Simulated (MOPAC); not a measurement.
# PM6 run of CH5FOSSi (SMILES CO[SiH](F)S)

What is the adiabatic ionisation energy of CH5FOSSi at PM6? 

The calculation is run with MOPAC 23.2.5.

6 further runs of the same task are left out: 6 set aside as unsound or not needed.

## Step 1: The molecule

CH5FOSSi has 10 atoms, charge 0, and is taken as a singlet. SMILES: `CO[SiH](F)S`. All atoms were displaced at random from a relaxed shape. The run starts from this shape.

Bond lengths: C1–O2 1.398 Å, O2–Si3 1.629 Å, Si3–F4 1.604 Å, Si3–S5 2.113 Å, C1–H6 1.098 Å, C1–H7 1.103 Å, C1–H8 1.096 Å, Si3–H9 1.468 Å, S5–H10 1.357 Å. Some angles: C1–O2–Si3 123.6°, O2–Si3–F4 107.4°, O2–Si3–S5 107.5°, F4–Si3–S5 112.2°, O2–C1–H6 107.9°, O2–C1–H7 112.6°, O2–C1–H8 113.4°, O2–Si3–H9 114.9°, F4–Si3–H9 106.9°, S5–Si3–H9 108.1°.

## Step 2: A structure relaxation at PM6

The input, input.mop:

```
PM6 GNORM=0.05 CYCLES=300 BONDS DISP GRADIENTS THREADS=1 AUX(PRECISION=6)
job CH5FOSSi

C -0.474101 1 -1.527384 1 0.264079 1
O 0.436982 1 -0.471185 1 0.164350 1
Si -0.005447 1 1.092933 1 0.060895 1
F -1.081413 1 1.209245 1 -1.122943 1
S 1.737013 1 2.222224 1 -0.330845 1
H 0.098618 1 -2.461394 1 0.334359 1
H -1.093548 1 -1.468334 1 1.174908 1
H -1.152103 1 -1.598979 1 -0.593989 1
H -0.639504 1 1.636387 1 1.268169 1
H 2.219208 1 1.334252 1 -1.237309 1
```

Launch:

```
mopac input.mop
```

input.out:

```text
MOPAC v23.2.5
PM6 CALCULATION RESULTS

 *  PM6        - The PM6 Hamiltonian to be used
 *  THREADS=1  - MULTI-THREADING NOT USED
 *  CYCLES=    - DO A MAXIMUM OF 300 STEPS
 *  GNORM      - EXIT WHEN GRADIENT NORM DROPS BELOW 0.050
 *  AUX        - OUTPUT AUXILIARY INFORMATION
 *  GRADIENTS  - ALL GRADIENTS TO BE PRINTED
 *  DISP       - PRINT DISPERSION AND HYDROGEN BOND ENERGIES
 *  BONDS      - FINAL BOND-ORDER MATRIX TO BE PRINTED
PM6 GNORM=0.05 CYCLES=300 BONDS DISP GRADIENTS THREADS=1 AUX(PRECISION=6)
 job CH5FOSSi

   ATOM   CHEMICAL          X               Y               Z
  NUMBER   SYMBOL      (ANGSTROMS)     (ANGSTROMS)     (ANGSTROMS)

     1       C         -0.47410100  *  -1.52738400  *   0.26407900  *
     2       O          0.43698200  *  -0.47118500  *   0.16435000  *
     3      Si         -0.00544700  *   1.09293300  *   0.06089500  *
     4       F         -1.08141300  *   1.20924500  *  -1.12294300  *
     5       S          1.73701300  *   2.22222400  *  -0.33084500  *
     6       H          0.09861800  *  -2.46139400  *   0.33435900  *
     7       H         -1.09354800  *  -1.46833400  *   1.17490800  *
     8       H         -1.15210300  *  -1.59897900  *  -0.59398900  *
     9       H         -0.63950400  *   1.63638700  *   1.26816900  *
    10       H          2.21920800  *   1.33425200  *  -1.23730900  *

          CARTESIAN COORDINATES

    NO.       ATOM           X           Y           Z

     1         C         -0.4741     -1.5274      0.2641
     2         O          0.4370     -0.4712      0.1643
     3        Si         -0.0054      1.0929      0.0609
     4         F         -1.0814      1.2092     -1.1229
     5         S          1.7370      2.2222     -0.3308
     6         H          0.0986     -2.4614      0.3344
     7         H         -1.0935     -1.4683      1.1749
     8         H         -1.1521     -1.5990     -0.5940
     9         H         -0.6395      1.6364      1.2682
    10         H          2.2192      1.3343     -1.2373

           Empirical Formula: C H5 O Si F S  =    10 atoms

      MOLECULAR POINT GROUP   :   C1

      RHF CALCULATION, NO. OF DOUBLY OCCUPIED LEVELS = 16

          Geometry optimization using EF

          DIAGONAL MATRIX USED AS START HESSIAN

 CYCLE:     1 TIME:   0.016 TIME LEFT:  2.00D  GRAD.:    65.290 HEAT: -176.0758
 CYCLE:     2 TIME:   0.008 TIME LEFT:  2.00D  GRAD.:    35.691 HEAT: -178.0083
 CYCLE:     3 TIME:   0.008 TIME LEFT:  2.00D  GRAD.:    28.440 HEAT: -178.6244
 CYCLE:     4 TIME:   0.008 TIME LEFT:  2.00D  GRAD.:    45.584 HEAT: -178.6325
 CYCLE:     5 TIME:   0.000 TIME LEFT:  2.00D  GRAD.:    19.978 HEAT: -179.6664
 CYCLE:     6 TIME:   0.016 TIME LEFT:  2.00D  GRAD.:    18.123 HEAT: -179.9525
 CYCLE:     7 TIME:   0.000 TIME LEFT:  2.00D  GRAD.:    18.112 HEAT: -180.3965
 CYCLE:     8 TIME:   0.008 TIME LEFT:  2.00D  GRAD.:    15.173 HEAT: -181.0093
 CYCLE:     9 TIME:   0.008 TIME LEFT:  2.00D  GRAD.:    15.856 HEAT: -182.0412
 CYCLE:    10 TIME:   0.000 TIME LEFT:  2.00D  GRAD.:    28.868 HEAT: -183.4192
 CYCLE:    11 TIME:   0.008 TIME LEFT:  2.00D  GRAD.:    25.672 HEAT: -184.0706
 CYCLE:    12 TIME:   0.000 TIME LEFT:  2.00D  GRAD.:    16.937 HEAT: -184.5773
 CYCLE:    13 TIME:   0.008 TIME LEFT:  2.00D  GRAD.:    14.549 HEAT: -184.8520
 CYCLE:    14 TIME:   0.008 TIME LEFT:  2.00D  GRAD.:    18.919 HEAT: -185.2827
 CYCLE:    15 TIME:   0.000 TIME LEFT:  2.00D  GRAD.:    22.022 HEAT: -185.6708
 CYCLE:    16 TIME:   0.008 TIME LEFT:  2.00D  GRAD.:    15.153 HEAT: -186.0491
 CYCLE:    17 TIME:   0.008 TIME LEFT:  2.00D  GRAD.:    10.535 HEAT: -186.3831
 CYCLE:    18 TIME:   0.000 TIME LEFT:  2.00D  GRAD.:     9.449 HEAT: -186.5996
 CYCLE:    19 TIME:   0.008 TIME LEFT:  2.00D  GRAD.:     8.014 HEAT: -186.7467
 CYCLE:    20 TIME:   0.000 TIME LEFT:  2.00D  GRAD.:     8.541 HEAT: -186.8916
 CYCLE:    21 TIME:   0.008 TIME LEFT:  2.00D  GRAD.:     9.845 HEAT: -187.0668
 CYCLE:    22 TIME:   0.008 TIME LEFT:  2.00D  GRAD.:     9.926 HEAT: -187.2259
 CYCLE:    23 TIME:   0.008 TIME LEFT:  2.00D  GRAD.:     7.930 HEAT: -187.3868
 CYCLE:    24 TIME:   0.008 TIME LEFT:  2.00D  GRAD.:     8.230 HEAT: -187.4623
 CYCLE:    25 TIME:   0.000 TIME LEFT:  2.00D  GRAD.:     6.927 HEAT: -187.6163
 CYCLE:    26 TIME:   0.008 TIME LEFT:  2.00D  GRAD.:     7.810 HEAT: -187.7614
 CYCLE:    27 TIME:   0.008 TIME LEFT:  2.00D  GRAD.:     6.695 HEAT: -187.9172
 CYCLE:    28 TIME:   0.000 TIME LEFT:  2.00D  GRAD.:     4.960 HEAT: -187.9924
 CYCLE:    29 TIME:   0.008 TIME LEFT:  2.00D  GRAD.:     3.857 HEAT: -188.0313
 CYCLE:    30 TIME:   0.000 TIME LEFT:  2.00D  GRAD.:     3.430 HEAT: -188.0631
 CYCLE:    31 TIME:   0.008 TIME LEFT:  2.00D  GRAD.:     3.581 HEAT: -188.0906
 CYCLE:    32 TIME:   0.008 TIME LEFT:  2.00D  GRAD.:     3.219 HEAT: -188.1119
 CYCLE:    33 TIME:   0.000 TIME LEFT:  2.00D  GRAD.:     2.840 HEAT: -188.1286
 CYCLE:    34 TIME:   0.008 TIME LEFT:  2.00D  GRAD.:     3.171 HEAT: -188.1473
 CYCLE:    35 TIME:   0.000 TIME LEFT:  2.00D  GRAD.:     3.003 HEAT: -188.1657
 CYCLE:    36 TIME:   0.008 TIME LEFT:  2.00D  GRAD.:     2.470 HEAT: -188.1844
 CYCLE:    37 TIME:   0.000 TIME LEFT:  2.00D  GRAD.:     1.707 HEAT: -188.1909
 CYCLE:    38 TIME:   0.008 TIME LEFT:  2.00D  GRAD.:     1.512 HEAT: -188.1954
 CYCLE:    39 TIME:   0.008 TIME LEFT:  2.00D  GRAD.:     1.242 HEAT: -188.1978
 CYCLE:    40 TIME:   0.000 TIME LEFT:  2.00D  GRAD.:     1.590 HEAT: -188.2030
 CYCLE:    41 TIME:   0.008 TIME LEFT:  2.00D  GRAD.:     1.603 HEAT: -188.2071
 CYCLE:    42 TIME:   0.008 TIME LEFT:  2.00D  GRAD.:     1.632 HEAT: -188.2123
 CYCLE:    43 TIME:   0.008 TIME LEFT:  2.00D  GRAD.:     1.476 HEAT: -188.2159
 CYCLE:    44 TIME:   0.008 TIME LEFT:  2.00D  GRAD.:     2.197 HEAT: -188.2283
 CYCLE:    45 TIME:   0.000 TIME LEFT:  2.00D  GRAD.:     3.387 HEAT: -188.2387
 CYCLE:    46 TIME:   0.008 TIME LEFT:  2.00D  GRAD.:     3.637 HEAT: -188.2532
 CYCLE:    47 TIME:   0.008 TIME LEFT:  2.00D  GRAD.:     3.838 HEAT: -188.2586
 CYCLE:    48 TIME:   0.000 TIME LEFT:  2.00D  GRAD.:     1.973 HEAT: -188.2733
 CYCLE:    49 TIME:   0.008 TIME LEFT:  2.00D  GRAD.:     2.866 HEAT: -188.2842
 CYCLE:    50 TIME:   0.008 TIME LEFT:  2.00D  GRAD.:     6.226 HEAT: -188.2990
 CYCLE:    51 TIME:   0.008 TIME LEFT:  2.00D  GRAD.:    11.304 HEAT: -188.3269
 CYCLE:    52 TIME:   0.008 TIME LEFT:  2.00D  GRAD.:     7.301 HEAT: -188.3606
 CYCLE:    53 TIME:   0.008 TIME LEFT:  2.00D  GRAD.:     1.698 HEAT: -188.4207
 CYCLE:    54 TIME:   0.008 TIME LEFT:  2.00D  GRAD.:     4.688 HEAT: -188.4484
 CYCLE:    55 TIME:   0.000 TIME LEFT:  2.00D  GRAD.:     8.730 HEAT: -188.4601
 CYCLE:    56 TIME:   0.008 TIME LEFT:  2.00D  GRAD.:     1.606 HEAT: -188.4759
 CYCLE:    57 TIME:   0.008 TIME LEFT:  2.00D  GRAD.:     2.268 HEAT: -188.4917
 CYCLE:    58 TIME:   0.000 TIME LEFT:  2.00D  GRAD.:     7.899 HEAT: -188.5217
 CYCLE:    59 TIME:   0.008 TIME LEFT:  2.00D  GRAD.:     5.090 HEAT: -188.5431
 CYCLE:    60 TIME:   0.008 TIME LEFT:  2.00D  GRAD.:     6.355 HEAT: -188.6224
 CYCLE:    61 TIME:   0.008 TIME LEFT:  2.00D  GRAD.:     4.063 HEAT: -188.6289
 CYCLE:    62 TIME:   0.008 TIME LEFT:  2.00D  GRAD.:     1.526 HEAT: -188.6491
 CYCLE:    63 TIME:   0.000 TIME LEFT:  2.00D  GRAD.:     2.907 HEAT: -188.6791
 CYCLE:    64 TIME:   0.008 TIME LEFT:  2.00D  GRAD.:     8.226 HEAT: -188.6984
 CYCLE:    65 TIME:   0.008 TIME LEFT:  2.00D  GRAD.:     4.630 HEAT: -188.7313
 CYCLE:    66 TIME:   0.000 TIME LEFT:  2.00D  GRAD.:     6.444 HEAT: -188.7968
 CYCLE:    67 TIME:   0.008 TIME LEFT:  2.00D  GRAD.:     3.618 HEAT: -188.8068
 CYCLE:    68 TIME:   0.008 TIME LEFT:  2.00D  GRAD.:     4.554 HEAT: -188.8387
 CYCLE:    69 TIME:   0.000 TIME LEFT:  2.00D  GRAD.:     7.952 HEAT: -188.8671
 CYCLE:    70 TIME:   0.008 TIME LEFT:  2.00D  GRAD.:     3.726 HEAT: -188.8966
 CYCLE:    71 TIME:   0.008 TIME LEFT:  2.00D  GRAD.:     3.372 HEAT: -188.9728
 CYCLE:    72 TIME:   0.000 TIME LEFT:  2.00D  GRAD.:     8.079 HEAT: -189.0083
 CYCLE:    73 TIME:   0.008 TIME LEFT:  2.00D  GRAD.:     4.601 HEAT: -189.0517
 CYCLE:    74 TIME:   0.008 TIME LEFT:  2.00D  GRAD.:     4.293 HEAT: -189.0868
 CYCLE:    75 TIME:   0.000 TIME LEFT:  2.00D  GRAD.:     3.483 HEAT: -189.1197
 CYCLE:    76 TIME:   0.016 TIME LEFT:  2.00D  GRAD.:     6.701 HEAT: -189.1402
 CYCLE:    77 TIME:   0.000 TIME LEFT:  2.00D  GRAD.:     1.863 HEAT: -189.1538
 CYCLE:    78 TIME:   0.008 TIME LEFT:  2.00D  GRAD.:     2.366 HEAT: -189.1862
 CYCLE:    79 TIME:   0.016 TIME LEFT:  2.00D  GRAD.:     3.537 HEAT: -189.2050
 CYCLE:    80 TIME:   0.000 TIME LEFT:  2.00D  GRAD.:     1.467 HEAT: -189.2129
 CYCLE:    81 TIME:   0.008 TIME LEFT:  2.00D  GRAD.:     1.323 HEAT: -189.2197
 CYCLE:    82 TIME:   0.008 TIME LEFT:  2.00D  GRAD.:     0.556 HEAT: -189.2229
 CYCLE:    83 TIME:   0.008 TIME LEFT:  2.00D  GRAD.:     2.991 HEAT: -189.2229
 CYCLE:    84 TIME:   0.000 TIME LEFT:  2.00D  GRAD.:     0.764 HEAT: -189.2265
 CYCLE:    85 TIME:   0.008 TIME LEFT:  2.00D  GRAD.:     0.421 HEAT: -189.2284
 CYCLE:    86 TIME:   0.008 TIME LEFT:  2.00D  GRAD.:     0.220 HEAT: -189.2288
 CYCLE:    87 TIME:   0.000 TIME LEFT:  2.00D  GRAD.:     0.138 HEAT: -189.2289
 CYCLE:    88 TIME:   0.008 TIME LEFT:  2.00D  GRAD.:     0.096 HEAT: -189.2290
 CYCLE:    89 TIME:   0.000 TIME LEFT:  2.00D  GRAD.:     0.034 HEAT: -189.2290

     GRADIENT =  0.03429 IS LESS THAN CUTOFF =  0.05000

 -------------------------------------------------------------------------------
 PM6 GNORM=0.05 CYCLES=300 BONDS DISP GRADIENTS THREADS=1 AUX(PRECISION=6)
 job CH5FOSSi

     GEOMETRY OPTIMISED USING EIGENVECTOR FOLLOWING (EF).
     SCF FIELD WAS ACHIEVED

                              PM6 CALCULATION

          FINAL HEAT OF FORMATION =       -189.22899 KCAL/MOL =    -791.73410 KJ/MOL

          TOTAL ENERGY            =     -27783.04735 KCAL/MOL = ELECTRONIC ENERGY + CORE-CORE REPULSION
          ENERGY OF ATOMS         =      27593.81836 KCAL/MOL
                              SUM =       -189.22899 KCAL/MOL
          DISPERSION ENERGY       =          0.00000 KCAL/MOL
                              SUM =       -189.22899 KCAL/MOL = FINAL HEAT OF FORMATION

          TOTAL ENERGY            =      -1204.78696 EV
          ELECTRONIC ENERGY       =      -3366.30102 EV
          CORE-CORE REPULSION     =       2161.51406 EV
          COSMO AREA              =        135.50 SQUARE ANGSTROMS
          COSMO VOLUME            =        125.43 CUBIC ANGSTROMS

          GRADIENT NORM           =          0.03429          =       0.01084 PER ATOM
          IONIZATION POTENTIAL    =          9.321647 EV
          HOMO LUMO ENERGIES (EV) =         -9.322  0.213
          NO. OF FILLED LEVELS    =         16
          MOLECULAR WEIGHT        =        112.1938         POINT GROUP:  C1

          MOLECULAR DIMENSIONS (Angstroms)

            Atom       Atom       Distance
            H    10    H     7     5.91087
            H     6    H     9     3.62647
            S     5    F     4     2.47819

          SCF CALCULATIONS        =         97

          WALL-CLOCK TIME         =      0.516 SECONDS
          COMPUTATION TIME        =      0.505 SECONDS

       FINAL  POINT  AND  DERIVATIVES

   PARAMETER     ATOM    TYPE            VALUE        GRADIENT
      1          1  C    CARTESIAN X    -0.249468      0.003524  KCAL/ANGSTROM
      2          1  C    CARTESIAN Y    -1.728563     -0.000095  KCAL/ANGSTROM
      3          1  C    CARTESIAN Z     0.377047     -0.014983  KCAL/ANGSTROM
      4          2  O    CARTESIAN X    -0.179972      0.000621  KCAL/ANGSTROM
      5          2  O    CARTESIAN Y    -0.324546     -0.009266  KCAL/ANGSTROM
      6          2  O    CARTESIAN Z     0.304819      0.002135  KCAL/ANGSTROM
      7          3 Si    CARTESIAN X    -0.094588     -0.000680  KCAL/ANGSTROM
      8          3 Si    CARTESIAN Y     1.168587      0.008962  KCAL/ANGSTROM
      9          3 Si    CARTESIAN Z    -0.004771      0.005907  KCAL/ANGSTROM
     10          4  F    CARTESIAN X    -0.958667     -0.001470  KCAL/ANGSTROM
     11          4  F    CARTESIAN Y     1.568226      0.005093  KCAL/ANGSTROM
     12          4  F    CARTESIAN Z    -1.242737      0.013338  KCAL/ANGSTROM
     13          5  S    CARTESIAN X     1.884642     -0.005219  KCAL/ANGSTROM
     14          5  S    CARTESIAN Y     1.722619      0.004355  KCAL/ANGSTROM
     15          5  S    CARTESIAN Z    -0.373047     -0.013334  KCAL/ANGSTROM
     16          6  H    CARTESIAN X     0.781932     -0.001860  KCAL/ANGSTROM
     17          6  H    CARTESIAN Y    -2.111070     -0.001494  KCAL/ANGSTROM
     18          6  H    CARTESIAN Z     0.380255     -0.002387  KCAL/ANGSTROM
     19          7  H    CARTESIAN X    -0.772739     -0.008701  KCAL/ANGSTROM
     20          7  H    CARTESIAN Y    -1.977312      0.000115  KCAL/ANGSTROM
     21          7  H    CARTESIAN Z     1.311960      0.001143  KCAL/ANGSTROM
     22          8  H    CARTESIAN X    -0.806537      0.008530  KCAL/ANGSTROM
     23          8  H    CARTESIAN Y    -2.085286      0.001826  KCAL/ANGSTROM
     24          8  H    CARTESIAN Z    -0.501489      0.003384  KCAL/ANGSTROM
     25          9  H    CARTESIAN X    -0.666188      0.005174  KCAL/ANGSTROM
     26          9  H    CARTESIAN Y     1.821251     -0.000829  KCAL/ANGSTROM
     27          9  H    CARTESIAN Z     1.132251     -0.000091  KCAL/ANGSTROM
     28         10  H    CARTESIAN X     1.683854      0.000080  KCAL/ANGSTROM
     29         10  H    CARTESIAN Y     2.764411     -0.008666  KCAL/ANGSTROM
     30         10  H    CARTESIAN Z    -1.221722      0.004887  KCAL/ANGSTROM

   ATOM   CHEMICAL          X               Y               Z
  NUMBER   SYMBOL      (ANGSTROMS)     (ANGSTROMS)     (ANGSTROMS)

     1       C         -0.24946838  *  -1.72856290  *   0.37704684  *
     2       O         -0.17997158  *  -0.32454621  *   0.30481924  *
     3      Si         -0.09458792  *   1.16858716  *  -0.00477093  *
     4       F         -0.95866730  *   1.56822639  *  -1.24273721  *
     5       S          1.88464242  *   1.72261915  *  -0.37304735  *
     6       H          0.78193196  *  -2.11106978  *   0.38025498  *
     7       H         -0.77273945  *  -1.97731164  *   1.31196010  *
     8       H         -0.80653667  *  -2.08528648  *  -0.50148877  *
     9       H         -0.66618808  *   1.82125119  *   1.13225123  *
    10       H          1.68385419  *   2.76441136  *  -1.22172217  *

                             CARTESIAN COORDINATES

   1    C       -0.249468377    -1.728562902     0.377046842
   2    O       -0.179971581    -0.324546214     0.304819242
   3   Si       -0.094587920     1.168587159    -0.004770931
   4    F       -0.958667297     1.568226394    -1.242737215
   5    S        1.884642416     1.722619147    -0.373047353
   6    H        0.781931960    -2.111069779     0.380254983
   7    H       -0.772739449    -1.977311639     1.311960096
   8    H       -0.806536666    -2.085286484    -0.501488771
   9    H       -0.666188082     1.821251189     1.132251228
  10    H        1.683854187     2.764411355    -1.221722167

           Empirical Formula: C H5 O Si F S  =    10 atoms

      MOLECULAR POINT GROUP   :   C1

                  EIGENVALUES
 -40.68220 -30.87814 -29.72612 -25.99991 -19.08816 -17.04082 -16.97854 -16.27254
 -15.60470 -15.52446 -13.72863 -13.00540 -12.60601 -12.11465  -9.91414  -9.32165
   0.21300   0.28702   0.51138   0.98505   1.19543   1.71523   1.78434   2.10806
   2.12463   2.38954   2.49255   2.71971   3.62605   3.99003   4.71937   4.74001
   4.87095   5.24450   5.84993

              NET ATOMIC CHARGES AND DIPOLE CONTRIBUTIONS

  ATOM NO.   TYPE          CHARGE      No. of ELECS.   s-Pop       p-Pop       d-Pop
    1          C          -0.105705        4.1057     1.10033     3.00537
    2          O          -0.361730        6.3617     1.59329     4.76844
    3         Si           0.454556        3.5454     1.00726     1.16626     1.37193
    4          F          -0.284798        7.2848     1.92727     5.35753
    5          S          -0.396220        6.3962     1.90078     4.38891     0.10653
    6          H           0.147990        0.8520     0.85201
    7          H           0.147558        0.8524     0.85244
    8          H           0.146431        0.8536     0.85357
    9          H           0.044368        0.9556     0.95563
   10          H           0.207550        0.7925     0.79245
 DIPOLE           X         Y         Z       TOTAL
 POINT-CHG.    -1.065    -2.655     1.549     3.254
 HYBRID         0.603     0.032    -1.016     1.182
 SUM           -0.462    -2.623     0.534     2.717

          ATOMIC ORBITAL ELECTRON POPULATIONS

     Atom    s        px        py        pz      x^2-y^2     xz        z^2       yz        xy
    1  C   1.10033   1.14479   0.71689   1.14369
    2  O   1.59329   1.73516   1.30298   1.73030
    3 Si   1.00726   0.38484   0.35210   0.42931   0.23936   0.27107   0.24090   0.33538   0.28523
    4  F   1.92727   1.79056   1.84054   1.72643
    5  S   1.90078   1.43669   1.39240   1.55982   0.03189   0.00932   0.00725   0.04649   0.01159
    6  H   0.85201
    7  H   0.85244
    8  H   0.85357
    9  H   0.95563
   10  H   0.79245

          BONDING CONTRIBUTION OF EACH M.O.

  0.3283  1.3937  0.6977  1.7399  1.7994  1.3513  1.4149  1.2321  0.5751  0.6741
  1.7947  1.6553  1.3841  1.4599  1.3302  0.5899 -0.9269 -0.6037 -1.1003 -0.3976
 -0.5137 -0.4978 -1.0193 -0.3918 -0.2984 -0.2107 -0.4903 -0.9726 -1.5653 -1.3852
 -1.9600 -1.9607 -1.8212 -1.7961 -1.5091

            (VALENCIES)   BOND ORDERS

     1  C     (3.820)     8  H 0.967     7  H 0.967     6  H 0.966     2  O 0.876     3 Si 0.027

     2  O     (2.471)     3 Si 1.550     1  C 0.876     5  S 0.015     4  F 0.011

     3 Si     (4.895)     2  O 1.550     4  F 1.171     5  S 1.147     9  H 0.950     1  C 0.027    10  H 0.025

     4  F     (1.209)     3 Si 1.171     5  S 0.016     2  O 0.011

     5  S     (2.136)     3 Si 1.147    10  H 0.927     9  H 0.025     4  F 0.016     2  O 0.015

     6  H     (0.978)     1  C 0.966

     7  H     (0.978)     1  C 0.967

     8  H     (0.979)     1  C 0.967

     9  H     (0.998)     3 Si 0.950     5  S 0.025

    10  H     (0.957)     5  S 0.927     3 Si 0.025

 *                    *
 * JOB ENDED NORMALLY *
 *                    *

 TOTAL JOB TIME:             0.52 SECONDS

 == MOPAC DONE ==
```

It took 0.54 s on 1 thread of Arm Neoverse N1, shared host.

Step by step:

```
step  energy from the first frame kept (eV)  largest force (eV/Å)
   0                                 0.0000                1.8004
   4                                -0.1557                0.4882
   8                                -0.2587                0.3191
  12                                -0.3806                0.2882
  16                                -0.4470                0.2388
  20                                -0.4766                0.1905
  24                                -0.5004                0.1303
  28                                -0.5184                0.0943
  32                                -0.5227                0.0611
  36                                -0.5254                0.0503
  40                                -0.5261                0.0499
  44                                -0.5274                0.0858
  48                                -0.5294                0.0853
  52                                -0.5353                0.0375
  56                                -0.5384                0.0684
  60                                -0.5444                0.1236
  64                                -0.5488                0.1344
  68                                -0.5547                0.2333
  72                                -0.5627                0.1080
  76                                -0.5671                0.0542
  80                                -0.5700                0.0289
  84                                -0.5703                0.0103
  88                                -0.5704                0.0007
```

After the run. Bond lengths: C1–O2 1.408 Å, O2–Si3 1.527 Å, Si3–F4 1.562 Å, Si3–S5 2.088 Å, C1–H6 1.100 Å, C1–H7 1.100 Å, C1–H8 1.100 Å, Si3–H9 1.430 Å, S5–H10 1.359 Å. Some angles: C1–O2–Si3 171.2°, O2–Si3–F4 112.3°, O2–Si3–S5 110.4°, F4–Si3–S5 108.5°, O2–C1–H6 107.5°, O2–C1–H7 107.0°, O2–C1–H8 107.9°, O2–Si3–H9 105.2°, F4–Si3–H9 107.0°, S5–Si3–H9 113.5°.

(Part 1 of 2 ends here.)
